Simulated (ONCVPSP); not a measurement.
# Si: generating and testing an ONCV potential

Do these settings give a usable potential? It is generated, then checked for transferability, scattering, ghosts and hardness.

Method: ONCVPSP 4.0.1.1 (patched build), PBEsol, scalar-relativistic.

## (1) The design

The settings as typed:

```json
{
 "element": "silicon (Si, Z = 14)",
 "type": "optimised norm-conserving Vanderbilt (ONCV)",
 "frozen core": "[Ne]",
 "valence charge": "4",
 "reference configuration": "3s2 3p2",
 "partial waves": "3s: rc 1.70 bohr, ncon 4, nbas 7, qcut 3.5 1/bohr, 1 projector; 3p: rc 2.34 bohr, ncon 5, nbas 9, qcut 4.6 1/bohr, 2 projectors, debl 1.6 Ha; d scattering state at 0.07 Ha: rc 1.45 bohr, ncon 3, nbas 7, qcut 6.2 1/bohr, 2 projectors, debl 3.5 Ha",
 "local potential": "polynomial inside 1.00 bohr (lpopt 5, dvloc0 -1 Ha)",
 "core correction": "not asked for"
}
```

An earlier all-electron run gives the scale for the radii.

All-electron outer shells of the reference configuration (PBEsol, scalar-relativistic, ld1.x):

```tsv
shell	level (eV)	outermost node (bohr)	outermost maximum (bohr)
2s	-139.13	0.15	0.45
2p	-95.42	–	0.39
3s	-10.77	0.72	1.80
3p	-4.06	0.72	2.17
```

## (2) The generation run

Contents of Si.dat:

```
# ATOM AND REFERENCE CONFIGURATION
# atsym  z   nc   nv     iexc    psfile
  Si 14.00    3    2  -116133      upf
#
#   n    l    f
    1    0    2.00
    2    0    2.00
    2    1    6.00
    3    0    2.00
    3    1    2.00
#
# PSEUDOPOTENTIAL AND OPTIMIZATION
# lmax
    2
#
#   l,   rc,      ep,       ncon, nbas, qcut
    0    1.70    0.00    4    7    3.50
    1    2.34    0.00    5    9    4.60
    2    1.45    0.07    3    7    6.20
#
# LOCAL POTENTIAL
# lloc, lpopt,  rc(5),   dvloc0
    4    5    1.00   -1.00
#
# VANDERBILT-KLEINMAN-BYLANDER PROJECTORs
# l, nproj, debl
    0    1    2.90
    1    2    1.60
    2    2    3.50
#
# MODEL CORE CHARGE
# icmod, fcfact, rcfact
    0    0.00    0.00
#
# LOG DERIVATIVE ANALYSIS
# epsh1, epsh2, depsh
   -2.00    5.00    0.02
#
# OUTPUT GRID
# rlmax, drl
    6.00    0.01
#
# TEST CONFIGURATIONS
# ncnf
    4
# nvcnf
#   n    l    f
    2
    3    0    2.00
    3    1    1.00
#
    2
    3    0    2.00
    3    1    0.00
#
    2
    3    0    1.00
    3    1    0.00
#
    2
    3    0    1.00
    3    1    3.00
#
```

Launch:

```console
$ oncvpsp.x < Si.dat > Si.out
```

What the program wrote to Si.out (without the consistency checks and plot data):

```text
ONCVPSP  (Optimized Norm-Conservinng Vanderbilt PSeudopotential)
scalar-relativistic version 4.0.1.1, modified

#   n    l    f        energy (Ha)
    1    0    2.00    -6.5499530E+01
    2    0    2.00    -5.1128559E+00
    2    1    6.00    -3.5067963E+00
    3    0    2.00    -3.9574212E-01
    3    1    2.00    -1.4909905E-01

Reference configufation results
  iterations    28
  all-electron total energy (Ha)   -2.89298588D+02

Begin loop to  construct optimized pseudo wave functions
and semi-local pseudopoentials for all angular momenta

Calculating optimized projector #   1

 for l=   0

    Fraction of norm inside rc  0.317647
    Optimizing pswf for qcut=   3.49 a_B^-1,  ecut=   6.08 Ha
    Residual kinetic energy error=  3.72D-03 Ha

    Energy error per electron        Cutoff
         Ha          eV             Ha
         0.01000     0.27211        4.79
         0.00100     0.02721       12.84
         0.00010     0.00272       34.44
         0.00001     0.00027       42.04

   Wellstate for l =  1  n =  5
     eigenvalue =   1.4509
     asymptotic potential =   1.9509
     half-point radius =  4.8477

Calculating optimized projector #   1

 for l=   1

    Fraction of norm inside rc  0.411618
    Optimizing pswf for qcut=   4.60 a_B^-1,  ecut=  10.57 Ha
    Residual kinetic energy error=  8.41D-06 Ha

    Energy error per electron        Cutoff
         Ha          eV             Ha
         0.01000     0.27211        2.06
         0.00100     0.02721        3.17
         0.00010     0.00272        7.41
         0.00001     0.00027       10.46

Calculating optimized projector #   2

 for l=   1

    Fraction of norm inside rc  0.148705
    Optimizing pswf for qcut=   4.60 a_B^-1,  ecut=  10.57 Ha
    Residual kinetic energy error=  7.98D-05 Ha

    Energy error per electron        Cutoff
         Ha          eV             Ha
         0.01000     0.27211        3.50
         0.00100     0.02721        4.39
         0.00010     0.00272       10.21
         0.00001     0.00027       19.20

   Wellstate for l =  2  n =  3
     eigenvalue =   0.0700
     asymptotic potential =   0.5700
     half-point radius = 17.6398

   Wellstate for l =  2  n =  5
     eigenvalue =   3.5700
     asymptotic potential =   4.0700
     half-point radius =  3.1099

Calculating optimized projector #   1

 for l=   2

    Fraction of norm inside rc  0.007395
    Optimizing pswf for qcut=   6.21 a_B^-1,  ecut=  19.26 Ha
    Residual kinetic energy error=  1.58D-05 Ha

    Energy error per electron        Cutoff
         Ha          eV             Ha
         0.01000     0.27211        2.26
         0.00100     0.02721        7.95
         0.00010     0.00272       14.55
         0.00001     0.00027       21.03

Calculating optimized projector #   2

 for l=   2

    Fraction of norm inside rc  0.143470
    Optimizing pswf for qcut=   6.21 a_B^-1,  ecut=  19.26 Ha
    Residual kinetic energy error=  1.27D-02 Ha

    Energy error per electron        Cutoff
         Ha          eV             Ha
         0.01000     0.27211       19.89
         0.00100     0.02721       40.65
         0.00010     0.00272      106.92
         0.00001     0.00027      144.94

Construct Vanderbilt / Kleinmman-Bylander projectors

B matrix Hermiticity error, ll=   1
   1   2   -4.6948E-05

  Orthonormal projector coefficients  3.9479E+00  2.8832E-01

B matrix Hermiticity error, ll=   2
   1   2   -2.0620E-05

  Orthonormal projector coefficients -4.9140E+00 -3.6170E+00

Pseudoatom total energy   -3.734327

Diagnostic tests using Vanderbilt-Kleinman-Bylander pseudopotentials
  1 or more projectors used as specified by nproj input data

   l    rcore       rmatch      e in        delta e   norm test  slope test

   0   1.7053175   1.7570946  -0.3957421  -0.0000017   1.0000002   0.9999146

   1   2.3415219   2.4126156  -0.1490990  -0.0000004   1.0000128   1.0000228
   1   2.3415219   2.4126156   1.4509010   0.0000077   1.0001027   1.0001027

   2   1.4509745   1.4950292   0.0700000  -0.0002140   1.0000220   1.0000220
   2   1.4509745   1.4950292   3.5700000   0.0000061   1.0002838   1.0002838

 Testing for bound ghosts
   n   l    E NL Schr. Eq   E Basis Diag.   E Cutoff

   1   0       -0.395744       -0.387668     42.88

   2   1       -0.149099       -0.144955     71.83

 Testing for highly-localized positive-energy ghosts
       l    <radius>/rc     E Basis Diag.   E Cutoff

       0        0.285071       -0.221643     42.88  WARNING - GHOST(+)

Test configuration 0

   n   l     f        eae           eps        diff
   1   0  2.0000  -65.49952994
   2   0  2.0000   -5.11285586
   2   1  6.0000   -3.50679635
   3   0  2.0000   -0.39574212   -0.39574386   -1.73D-06
   3   1  2.0000   -0.14909905   -0.14909942   -3.74D-07

    Total energies and differences
      AE_ref= -2.89298588D+02  AE_tst= -2.89298588D+02  dif=  0.00D+00
      PS_ref= -3.73432690D+00  PS_tst= -3.73432690D+00  dif=  4.44D-15
      PSP excitation error= -4.44D-15

Test configuration 1

psatom: WARNING lschvkbb convergence error n,l,iter=   1   0  12
ea(ii),et,emin,emax -4.278166E-01 -4.705982E-01 -4.705982E-01 -4.705982E-01
run_config: WARNING for fully non-local PS atom, stg. 1
 WARNING no output for configuration 2

Test configuration 2

psatom: WARNING lschvkbb convergence error n,l,iter=   1   0  10
ea(ii),et,emin,emax -4.642961E-01 -5.107257E-01 -5.107257E-01 -5.107257E-01
run_config: WARNING for fully non-local PS atom, stg. 1
 WARNING no output for configuration 3

Test configuration 3

psatom: WARNING lschvkbb convergence error n,l,iter=   1   0   9
ea(ii),et,emin,emax -4.879508E-01 -5.367459E-01 -5.367459E-01 -5.367459E-01
run_config: WARNING for fully non-local PS atom, stg. 1
 WARNING no output for configuration 4

Test configuration 4

psatom: WARNING lschvkbb convergence error n,l,iter=   1   0  15
ea(ii),et,emin,emax -3.928953E-01 -4.321849E-01 -4.321849E-01 -4.321849E-01
run_config: WARNING for fully non-local PS atom, stg. 1
 WARNING no output for configuration 5
```

Wall time 3.5 s (1 thread of Neoverse-N1, shared host).

All-electron and pseudo partial waves u(r) = r·R(r), from the program's wave files:

| r (bohr) | 3p AE | 3p PS |
| --- | --- | --- |
| 0.117 | -0.1243 | 0.0051 |
| 0.234 | -0.2375 | 0.0201 |
| 0.351 | -0.2561 | 0.0444 |
| 0.468 | -0.2054 | 0.0775 |
| 0.585 | -0.1173 | 0.1184 |
| 0.702 | -0.0141 | 0.1659 |
| 0.819 | 0.0908 | 0.2185 |
| 0.936 | 0.1900 | 0.2740 |
| 1.053 | 0.2795 | 0.3304 |
| 1.170 | 0.3579 | 0.3856 |
| 1.287 | 0.4251 | 0.4377 |
| 1.404 | 0.4812 | 0.4854 |
| 1.521 | 0.5267 | 0.5270 |
| 1.638 | 0.5621 | 0.5614 |
| 1.755 | 0.5884 | 0.5879 |
| 1.872 | 0.6067 | 0.6065 |
| 1.989 | 0.6178 | 0.6178 |
| 2.106 | 0.6229 | 0.6229 |
| 2.223 | 0.6227 | 0.6227 |
| 2.340 | 0.6181 | 0.6181 |
| 2.457 | 0.6099 | 0.6099 |
| 2.574 | 0.5986 | 0.5986 |
| 2.691 | 0.5850 | 0.5850 |
| 2.808 | 0.5694 | 0.5694 |
| 2.925 | 0.5523 | 0.5523 |
| 3.042 | 0.5342 | 0.5342 |

## (3) Transferability, from the output's test configurations

4 tests gave no usable energy difference (3s2 3p1; 3s2 3p0; 3s1 3p0; 3s1 3p3).

## (4) Logarithmic derivatives

Taken from the files of the generation run. The phase is arctan(r·R′/R) of the radial function R, unwrapped, with energies in Ha. A pole is an energy at which the radial function vanishes at the test radius. The pseudo phase is shifted by a multiple of π to meet the all-electron one at the reference energy. Levels narrower than the energy grid can be missing from the poles. The last column is the largest difference on the grid between −0.5 and +0.5 Ha.

| channel | radius (bohr) | reference (Ha) | poles AE | poles PS | window around the reference with phases within 0.05 rad (Ha) | largest difference near zero (rad) |
| --- | --- | --- | --- | --- | --- | --- |
| s | 1.73 | -0.40 | 2.08 | -0.23, 2.31 | below -0.3 | 3.115 |
| p | 2.37 | -0.15 | 0.76, 4.80 | 0.76, 4.42 | below 4.8 | 0.000 |
| d | 1.47 | 0.07 | 3.61 | 3.61 | the whole range | 0.000 |

Phases (rad) along the scan:

| E (Ha) | s AE | s PS | d AE | d PS |
| --- | --- | --- | --- | --- |
| -1.98 | 0.973 | 0.946 | 1.118 | 1.117 |
| -1.62 | 0.810 | 0.776 | 1.065 | 1.065 |
| -1.26 | 0.528 | 0.486 | 0.995 | 0.994 |
| -0.90 | 0.046 | 0.011 | 0.896 | 0.896 |
| -0.54 | -0.532 | -0.537 | 0.752 | 0.752 |
| -0.18 | -0.938 | -4.022 | 0.530 | 0.530 |
| 0.18 | -1.169 | -4.284 | 0.191 | 0.191 |
| 0.54 | -1.308 | -4.424 | -0.251 | -0.252 |
| 0.90 | -1.399 | -4.517 | -0.666 | -0.667 |
| 1.26 | -1.465 | -4.583 | -0.960 | -0.961 |
| 1.62 | -1.517 | -4.635 | -1.151 | -1.152 |
| 1.98 | -1.560 | -4.677 | -1.280 | -1.280 |
| 2.34 | -1.599 | -4.715 | -1.372 | -1.372 |
| 2.70 | -1.637 | -4.750 | -1.442 | -1.442 |
| 3.06 | -1.675 | -4.785 | -1.498 | -1.498 |
| 3.42 | -1.718 | -4.824 | -1.547 | -1.547 |
| 3.78 | -1.771 | -4.868 | -1.592 | -1.592 |
| 4.14 | -1.840 | -4.924 | -1.635 | -1.635 |
| 4.50 | -1.942 | -5.004 | -1.680 | -1.681 |
| 4.86 | -2.115 | -5.135 | -1.730 | -1.732 |

## (5) Plane-wave cutoff and ghosts

Read off the output, the cutoffs (Ha) at which the residual kinetic energy of the hardest occupied pseudo-wave falls to 1 and 0.1 mHa per electron: 13 Ha and 34 Ha.

The program's own ghost test: no bound ghost flagged; GHOST(+) flagged for s at -6.0 eV.

Cutoff (Ha) at which the first wave of each channel reaches a given error (Ha per electron):

| error | s | p | d |
| --- | --- | --- | --- |
| 1.0e-02 | 4.8 | 2.1 | 2.3 |
| 3.2e-03 | 6.4 | 2.6 | 4.6 |
| 1.0e-03 | 12.8 | 3.2 | 7.9 |
| 3.2e-04 | 27.7 | 4.4 | 11.4 |
| 1.0e-04 | 34.4 | 7.4 | 14.5 |
| 3.2e-05 | 38.6 | 8.9 | 17.4 |
| 1.0e-05 | 42.0 | 10.5 | 21.0 |

## (6) What came out

```
                                                quantity                                                                     value
  cutoffs for 1 and 0.1 mHa per electron, occupied waves                                                           13 Ha and 34 Ha
                                            bound ghosts  none below the valence levels; a pole at negative energy in s is suspect
                                          GHOST(+) flags                                                                s at -6 eV
                                     configuration tests                                               no usable energy difference
largest phase difference near zero energy, channels read                                                                 3.115 rad
```

Of the tests 4 gave no usable energy difference, which is a warning in itself. By its cutoff, 13 Ha for the looser tolerance, it is soft on the atom at that tolerance. The tighter tolerance needs 34 Ha, and converged work needs a cutoff nearer that. At the looser tolerance the 3s wave is the slowest; 3p needs 3 Ha. The ghost test, which looks below the valence levels, finds nothing, but the pseudo curve has an extra pole at negative energy (s at -0.23 Ha): a spurious bound state among the atom's levels is likely, and the file can't be cleared. Of the channels read, s scatters worst near zero energy, by up to 3.12 rad. A step near π is an extra or missing state, not a misfit of shape. The pseudo curves have a pole with no partner nearby in the atom's: s at -0.23 Ha. The program also flags highly localised states, GHOST(+) (s). All of this concerns the isolated atom, not yet a solid.
